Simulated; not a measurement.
# InCl2O (SMILES [O][In]([Cl])[Cl]): UCCSD/def2-SVPD (core potential)

What is the vertical doublet–quartet gap of InCl2O at UCCSD/def2-SVPD (core potential)? 

The results are computed with an electronic-structure code.

25 further runs of the same task are left out: 1 that didn't finish, 24 set aside as unsound or not needed. Runs told in other sessions of the task aren't counted.

**1. The molecule**

InCl2O has 4 atoms, charge 0, and is taken as a doublet. SMILES: `[O][In]([Cl])[Cl]`. The coordinates come from a PBE0-D4/def2-TZVP relaxation.

Bond lengths: O1–In2 1.989 Å, In2–Cl3 2.293 Å, In2–Cl4 2.293 Å. Angles: O1–In2–Cl3 119.2°, O1–In2–Cl4 119.2°, Cl3–In2–Cl4 121.6°.

**2. A single-point energy at UCCSD/def2-SVPD (core potential)**

molecule.yaml

```yaml
basis:
  gaussian:
    orbitals: def2-SVPD
crystal:
  periodic: [false, false, false]
  atoms:
    - symbol: O
      position_ang: [0.606300, 1.014000, 1.667600]
    - symbol: In
      position_ang: [0.031700, 0.016000, 0.045400]
    - symbol: Cl
      position_ang: [0.741600, -2.145000, -0.248200]
    - symbol: Cl
      position_ang: [-1.324100, 1.054700, -1.485200]
magnetization:
  spin_polarized: true
  initial_magnetization: 1
correlation:
  method: ccsd
  frozen_orbitals: {Cl: 5, In: 4, O: 1}
accuracy: high
scf:
  omitted_lower_state_checks: [cluster_reference, increment]
```

On the command line:

```
$ dft run molecule.yaml --threads 1 --pin off --max-ram 2610MiB --events-out events.jsonl --progress --plain --runs-dir runs
```

What it wrote:

```text
Warning: RAYON_NUM_THREADS=1 ignored (pool sized by the plan → 1); use --threads N
Functional definition: HF
  name "HF"
  exchange = exact_x
  correlation = 0
these checks for a lower state are left out or cut short: cluster_reference, increment
2170 factors; integrals over basis functions are off by at most 3.0e-9 eV
mean field evaluation 1: about -32171.9350 eV, gradient 4.0e1 eV
mean field evaluation 2: about -32171.9507 eV, gradient 4.0e1 eV
mean field evaluation 4: about -32182.7088 eV, gradient 1.4e1 eV
mean field evaluation 8: about -32185.5816 eV, gradient 1.1e0 eV
mean field evaluation 16: about -32185.7318 eV, gradient 1.9e-4 eV
mean field evaluation 32: about -32185.5567 eV, gradient 5.0e0 eV
mean field evaluation 64: about -32178.2129 eV, gradient 7.2e0 eV
mean field evaluation 96: about -32185.7088 eV, gradient 4.3e-1 eV
mean field -32185.73183524 eV, -1182.8038286724 hartree, gradient 1.8e-8 eV, S^2 0.763886; 6 other end points of the search recorded, 0 dependent functions left out
15 core orbitals not correlated: weight in the atoms' cores, before any rotation towards them, 1.000 or more for the frozen orbitals, at most 0.000 for the correlated occupied ones
reference -32185.73183524 eV, -1182.8038286724 hartree; 17, 16 occupied and 77, 78 virtual orbitals, 2170 factors
second order -14.09595689 eV of doubles, -0.00000000 eV of singles
cycle   1  -14.69646080 eV  change   -6.0e-1 eV  update   9.6e-2
cycle   2  -15.00067679 eV  change   -3.0e-1 eV  update   3.0e-2
cycle   3  -15.10480300 eV  change   -1.0e-1 eV  update   2.0e-2
cycle   4  -15.11036101 eV  change   -5.6e-3 eV  update   6.5e-3
cycle   5  -15.10670285 eV  change    3.7e-3 eV  update   3.6e-3
cycle   6  -15.10887276 eV  change   -2.2e-3 eV  update   1.7e-3
cycle   7  -15.11012631 eV  change   -1.3e-3 eV  update   6.9e-4
cycle   8  -15.11039544 eV  change   -2.7e-4 eV  update   2.8e-4
cycle   9  -15.11038538 eV  change    1.0e-5 eV  update   1.0e-4
cycle  10  -15.11035656 eV  change    2.9e-5 eV  update   4.4e-5
cycle  11  -15.11035748 eV  change   -9.2e-7 eV  update   2.1e-5
cycle  12  -15.11036313 eV  change   -5.7e-6 eV  update   9.8e-6
cycle  13  -15.11036829 eV  change   -5.2e-6 eV  update   4.3e-6
cycle  14  -15.11036998 eV  change   -1.7e-6 eV  update   2.0e-6
cycle  15  -15.11037010 eV  change   -1.2e-7 eV  update   8.6e-7
cycle  16  -15.11037012 eV  change   -2.1e-8 eV  update   4.4e-7
cycle  17  -15.11037007 eV  change    5.0e-8 eV  update   2.0e-7
cycle  18  -15.11037018 eV  change   -1.1e-7 eV  update   1.1e-7
cycle  19  -15.11037024 eV  change   -5.3e-8 eV  update   6.3e-8
cycle  20  -15.11037026 eV  change   -2.5e-8 eV  update   4.2e-8
cycle  21  -15.11037027 eV  change   -9.9e-9 eV  update   3.1e-8
cycle  22  -15.11037003 eV  change    2.4e-7 eV  update   9.1e-8
cycle  23  -15.11037005 eV  change   -2.2e-8 eV  update   2.6e-8
cycle  24  -15.11037005 eV  change    3.3e-9 eV  update   1.5e-8
cycle  25  -15.11037005 eV  change   -6.7e-9 eV  update   1.3e-8
cycle  26  -15.11037005 eV  change  -9.9e-10 eV  update   1.0e-8
cycle  27  -15.11037005 eV  change   1.2e-10 eV  update   6.9e-9
cycle  28  -15.11037005 eV  change    1.5e-9 eV  update   3.8e-9
Total energy: -32200.84220529 eV, -1183.3591245296 hartree
Checks for a lower state left out: cluster_reference, increment
```

Run time: 3.3 min. Hardware: 1 thread of Arm Neoverse V1, shared host; peak memory 1.8 GiB.

**3. The quartet**

molecule.yaml

```yaml
crystal:
  periodic: [false, false, false]
  atoms:
    - symbol: O
      position_ang: [0.606300, 1.014000, 1.667600]
    - symbol: In
      position_ang: [0.031700, 0.016000, 0.045400]
    - symbol: Cl
      position_ang: [0.741600, -2.145000, -0.248200]
    - symbol: Cl
      position_ang: [-1.324100, 1.054700, -1.485200]
basis:
  gaussian: {orbitals: def2-SVPD}
magnetization: {spin_polarized: true, initial_magnetization: 3}
correlation: {method: ccsd, frozen_orbitals: {Cl: 5, In: 4, O: 1}}
accuracy: high
scf: {omitted_lower_state_checks: [cluster_reference, increment]}
```

On the command line:

```
$ dft run molecule.yaml --threads 1 --pin off --max-ram 2610MiB --events-out events.jsonl --progress --plain --runs-dir runs
```

What it wrote:

```text
Warning: RAYON_NUM_THREADS=1 ignored (pool sized by the plan → 1); use --threads N
[... 4 set-up lines as earlier in the session ...]
these checks for a lower state are left out or cut short: cluster_reference, increment
2170 factors; integrals over basis functions are off by at most 3.0e-9 eV
mean field evaluation 1: about -32176.2726 eV, gradient 1.9e1 eV
mean field evaluation 2: about -32176.2934 eV, gradient 1.9e1 eV
mean field evaluation 4: about -32179.8479 eV, gradient 4.7e0 eV
mean field evaluation 8: about -32180.9038 eV, gradient 7.3e-1 eV
mean field evaluation 16: about -32180.9335 eV, gradient 1.1e-2 eV
mean field evaluation 32: about -32181.6469 eV, gradient 5.4e-6 eV
mean field evaluation 64: about -32181.5375 eV, gradient 7.8e-1 eV
mean field evaluation 96: about -32179.0714 eV, gradient 5.3e0 eV
mean field evaluation 128: about -32181.6430 eV, gradient 2.9e-1 eV
mean field evaluation 160: about -32180.9335 eV, gradient 1.2e-5 eV
mean field -32181.64689933 eV, -1182.6537100467 hartree, gradient 2.8e-8 eV, S^2 3.767233; 12 other end points of the search recorded, 0 dependent functions left out
15 core orbitals not correlated: weight in the atoms' cores, before any rotation towards them, 1.000 or more for the frozen orbitals, at most 0.000 for the correlated occupied ones
reference -32181.64689933 eV, -1182.6537100467 hartree; 18, 15 occupied and 76, 79 virtual orbitals, 2170 factors
second order -13.03548934 eV of doubles, -0.00000000 eV of singles
cycle   1  -13.82872387 eV  change   -7.9e-1 eV  update   8.9e-2
cycle   2  -14.13608835 eV  change   -3.1e-1 eV  update   2.9e-2
cycle   3  -14.21325406 eV  change   -7.7e-2 eV  update   2.3e-2
cycle   4  -14.22260112 eV  change   -9.3e-3 eV  update   1.2e-2
cycle   5  -14.22177516 eV  change    8.3e-4 eV  update   1.0e-2
cycle   6  -14.23017144 eV  change   -8.4e-3 eV  update   6.1e-3
cycle   7  -14.23461642 eV  change   -4.4e-3 eV  update   2.8e-3
cycle   8  -14.23580241 eV  change   -1.2e-3 eV  update   1.3e-3
cycle   9  -14.23548894 eV  change    3.1e-4 eV  update   5.2e-4
cycle  10  -14.23534970 eV  change    1.4e-4 eV  update   3.4e-4
cycle  11  -14.23533633 eV  change    1.3e-5 eV  update   2.3e-4
cycle  12  -14.23537911 eV  change   -4.3e-5 eV  update   1.6e-4
cycle  13  -14.23541906 eV  change   -4.0e-5 eV  update   9.0e-5
cycle  14  -14.23548185 eV  change   -6.3e-5 eV  update   4.8e-5
cycle  15  -14.23546543 eV  change    1.6e-5 eV  update   2.5e-5
cycle  16  -14.23547290 eV  change   -7.5e-6 eV  update   1.3e-5
cycle  17  -14.23547474 eV  change   -1.8e-6 eV  update   7.4e-6
cycle  18  -14.23547681 eV  change   -2.1e-6 eV  update   4.6e-6
cycle  19  -14.23547636 eV  change    4.5e-7 eV  update   2.6e-6
cycle  20  -14.23547531 eV  change    1.0e-6 eV  update   1.5e-6
cycle  21  -14.23547472 eV  change    6.0e-7 eV  update   1.0e-6
cycle  22  -14.23547457 eV  change    1.4e-7 eV  update   7.8e-7
cycle  23  -14.23547458 eV  change   -3.8e-9 eV  update   6.9e-7
cycle  24  -14.23547455 eV  change    2.3e-8 eV  update   5.9e-7
cycle  25  -14.23547466 eV  change   -1.1e-7 eV  update   5.2e-7
cycle  26  -14.23547475 eV  change   -8.5e-8 eV  update   4.4e-7
cycle  27  -14.23547471 eV  change    4.0e-8 eV  update   3.8e-7
cycle  28  -14.23547465 eV  change    5.4e-8 eV  update   3.3e-7
cycle  29  -14.23547466 eV  change   -3.8e-9 eV  update   2.9e-7
cycle  30  -14.23547461 eV  change    4.3e-8 eV  update   2.3e-7
cycle  31  -14.23547458 eV  change    3.7e-8 eV  update   1.6e-7
cycle  32  -14.23547459 eV  change   -1.3e-8 eV  update   1.0e-7
cycle  33  -14.23547459 eV  change   -2.4e-9 eV  update   7.2e-8
cycle  34  -14.23547462 eV  change   -3.3e-8 eV  update   5.7e-8
cycle  35  -14.23547463 eV  change   -7.7e-9 eV  update   4.5e-8
cycle  36  -14.23547463 eV  change    1.3e-9 eV  update   4.1e-8
cycle  37  -14.23547455 eV  change    7.7e-8 eV  update   9.4e-8
cycle  38  -14.23547455 eV  change    5.7e-9 eV  update   3.4e-8
cycle  39  -14.23547455 eV  change  -8.4e-10 eV  update   2.3e-8
cycle  40  -14.23547455 eV  change  -2.9e-10 eV  update   1.9e-8
cycle  41  -14.23547455 eV  change    1.2e-9 eV  update   1.6e-8
cycle  42  -14.23547454 eV  change    2.1e-9 eV  update   1.4e-8
cycle  43  -14.23547454 eV  change   4.4e-10 eV  update   1.3e-8
cycle  44  -14.23547455 eV  change  -9.5e-10 eV  update   1.0e-8
cycle  45  -14.23547455 eV  change  -4.2e-10 eV  update   6.7e-9
cycle  46  -14.23547455 eV  change  -3.1e-10 eV  update   3.4e-9
Total energy: -32195.88237388 eV, -1183.1768540871 hartree
Checks for a lower state left out: cluster_reference, increment
```

Run time: 5.2 min. Hardware: 1 thread of Arm Neoverse V1, shared host; peak memory 1.8 GiB.

**4. Outcome**

At UCCSD/def2-SVPD (core potential), 15 core orbitals frozen:

| quantity | value |
| --- | --- |
| doublet: total energy | -1183.35912 Eh |
| doublet: correlation energy (15 core orbitals frozen) | -555.3 mEh |
| doublet: ⟨S²⟩ of the reference determinant | 0.764 |
| doublet: T1 diagnostic | 0.014 |
| quartet: total energy | -1183.17685 Eh |
| quartet: correlation energy (15 core orbitals frozen) | -523.1 mEh |
| quartet: ⟨S²⟩ of the reference determinant | 3.767 |
| quartet: T1 diagnostic | 0.019 |
| vertical energy of the quartet above the doublet | 4.960 eV |

**Reading.** At this shape the quartet lies 4.96 eV (114 kcal/mol) above the doublet.
